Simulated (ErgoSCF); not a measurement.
**One shape, several levels: GeHF (SMILES [F][GeH])**

Aim: a comparison of 5 runs (HF/STO-3G, HF/3-21G, HF/def2-SVP, HF/aug-cc-pVDZ, PBE0/def2-SVP) of GeHF. 

The results are computed with ErgoSCF 3.8.

## (1) The structure to begin with

The species is GeHF (3 atoms), meant as a singlet with charge 0. SMILES: `[F][GeH]`. The coordinates come from a PBE0-D4/def2-TZVP relaxation.

Bond lengths: F1–Ge2 1.757 Å, Ge2–H3 1.609 Å. Angles: F1–Ge2–H3 94.2°.

## (2) The energy at HF/STO-3G (run 1)

run.inp

```
set_nthreads(1)
molecule_inline Angstrom
F        0.672100       1.012600       0.469700
Ge      -0.657900       0.195200      -0.335600
H       -0.025200      -1.272700      -0.147400
EOF
charge = 0
scf.use_diagonalization = 1
scf.max_number_of_iterations = 120
scf.output_mulliken_pop = 1
basis = "STO-3G"
tmpdir = "."
run "HF"
```

The basis set STO-3G is read from a file made from the Basis Set Exchange's data (not shown).

The run is started by

```console
ergo run.inp
```

The log of the run:

```text
[...]
INSC SCF_general constructor, number of basis functions: 24
[...]
INSC Energy   1 =      -2137.29358303362
[...]
INDE E_LUMO =          0.17943047344
[...]
INSC Energy  12 =      -2150.31454502170  ( diff     -0.000000000001364 )
[...]
RESC CONVERGED after  12 iterations.
RESC FINAL ENERGY:      -2150.31454502170
[...]
INSC SCF: dipole_moment_x [atomic units] =      -0.17876183
INSC SCF: dipole_moment_y [atomic units] =      -0.17867215
INSC SCF: dipole_moment_z [atomic units] =      -0.11546062
[...]
```

It took 1.9 s on 1 thread of Arm Neoverse V1, shared host; peak memory 0.26 GiB.

## (3) A single-point energy at HF/3-21G (run 2)

ergo.in

```
set_nthreads(1)
molecule_inline
F      1.27008493     1.91353667     0.88760436
Ge    -1.24325082     0.36887454    -0.63419209
H     -0.04762110    -2.40505444    -0.27854563
EOF
tmpdir = "."
basis = "3-21G"
scf.output_mulliken_pop = 1
scf.max_number_of_iterations = 120
scf.use_diagonalization = 1
run "HF"
```

The basis set 3-21G is read from a file made from the Basis Set Exchange's data (not shown).

The run is started by

```console
ergo < ergo.in
```

The log of the run:

```text
[...]
INSC SCF_general constructor, number of basis functions: 33
[...]
INSC Energy   1 =      -1703.72225847978
[...]
INDE E_LUMO =          0.01568153961
[...]
INSC Energy  17 =      -2164.82422526605  ( diff      0.000000000002274 )
[...]
RESC CONVERGED after  17 iterations.
RESC FINAL ENERGY:      -2164.82422526605
[...]
INSC SCF: dipole_moment_x [atomic units] =      -0.61500181
INSC SCF: dipole_moment_y [atomic units] =      -0.35932908
INSC SCF: dipole_moment_z [atomic units] =      -0.37041984
[...]
```

It took 2.8 s on 1 thread of Arm Neoverse V1, shared host; peak memory 0.26 GiB.

Run 3 isn't shown in full; the table further down has it.

## (4) A single-point energy at HF/aug-cc-pVDZ (run 4)

run.inp

```
set_nthreads(1)
molecule_inline
F    1.27008493   1.91353667   0.88760436
Ge  -1.24325082   0.36887454  -0.63419209
H   -0.04762110  -2.40505444  -0.27854563
EOF
scf.use_diagonalization = 1
scf.output_mulliken_pop = 1
tmpdir = "."
basis = "aug-cc-pVDZ"
scf.max_number_of_iterations = 120
run "HF"
```

The basis set aug-cc-pVDZ is read from a file made from the Basis Set Exchange's data (not shown).

The run is started by

```console
ergo < run.inp
```

The log of the run:

```text
[...]
INSC SCF_general constructor, number of basis functions: 68
[...]
INSC Energy   1 =       -949.68467028052
[...]
INDE E_LUMO =         -0.00282297117
[...]
INSC Energy  18 =      -2175.37517271580  ( diff     -0.000000000006366 )
[...]
RESC CONVERGED after  18 iterations.
RESC FINAL ENERGY:      -2175.37517271580
[...]
INSC SCF: dipole_moment_x [atomic units] =      -0.61585283
INSC SCF: dipole_moment_y [atomic units] =      -0.41971753
INSC SCF: dipole_moment_z [atomic units] =      -0.37721887
[...]
```

Run time: 86 s. Hardware: 1 thread of Arm Neoverse V1, shared host; peak memory 0.26 GiB.

## (5) A single-point energy at PBE0/def2-SVP (run 5)

geom.xyz

```xyz
3

F      0.672100     1.012600     0.469700
Ge    -0.657900     0.195200    -0.335600
H     -0.025200    -1.272700    -0.147400
```

run.inp

```
# FGeH, PBE0
set_nthreads(1)
molecule "geom.xyz"
basis = "def2-SVP"
scf.output_mulliken_pop = 1
tmpdir = "."
XC.radint = 1e-11
XC.angint = 41
XC.sparse_mode = 0
scf.use_diagonalization = 1
scf.max_number_of_iterations = 120
run "PBE0"
```

The basis set def2-SVP is read from a file made from the Basis Set Exchange's data (not shown).

The run is started by

```console
ergo run.inp
```

The log of the run:

```text
[...]
INDF Weighted mixed functional:
[...]
INSC Energy   1 =      -1282.92155335597
[...]
INDE E_LUMO =         -0.10082408566
[...]
INSC Energy  16 =      -2176.74233130737  ( diff     -0.000000000004093 )
[...]
RESC CONVERGED after  16 iterations.
RESC FINAL ENERGY:      -2176.74233130737
[...]
INSC SCF: dipole_moment_x [atomic units] =      -0.54214475
INSC SCF: dipole_moment_y [atomic units] =      -0.30118328
INSC SCF: dipole_moment_z [atomic units] =      -0.32490249
[...]
```

It took 13 s on 1 thread of Arm Neoverse V1, shared host; peak memory 0.26 GiB.

## (6) Overview of the runs

| run | level | integration grid | radint | angular grid order | energy (Eh) | dipole moment (D) | wall time |
| --- | --- | --- | --- | --- | --- | --- | --- |
| 1 | HF/STO-3G | – | – | – | -2150.314545 | 0.71 | 1.9 s |
| 2 | HF/3-21G | – | – | – | -2164.824225 | 2.04 | 2.8 s |
| 3 | HF/def2-SVP | – | – | – | -2175.041626 | 2.20 | 13 s |
| 4 | HF/aug-cc-pVDZ | – | – | – | -2175.375173 | 2.12 | 86 s |
| 5 | PBE0/def2-SVP | Turbo | 1e-11 | 41 | -2176.742331 | 1.78 | 13 s |

## (7) Summary of results

| quantity | value |
| --- | --- |
| run 5: total energy | -2176.74233 Eh |
| run 5: dipole moment | 1.78 D |

The dipole moment runs from 0.71 D (HF/STO-3G) to 2.20 D (HF/def2-SVP). In run 1 the basis is minimal, so dipoles, gaps and forces are rough. All runs together took 1.9 min, the longest 86 s.
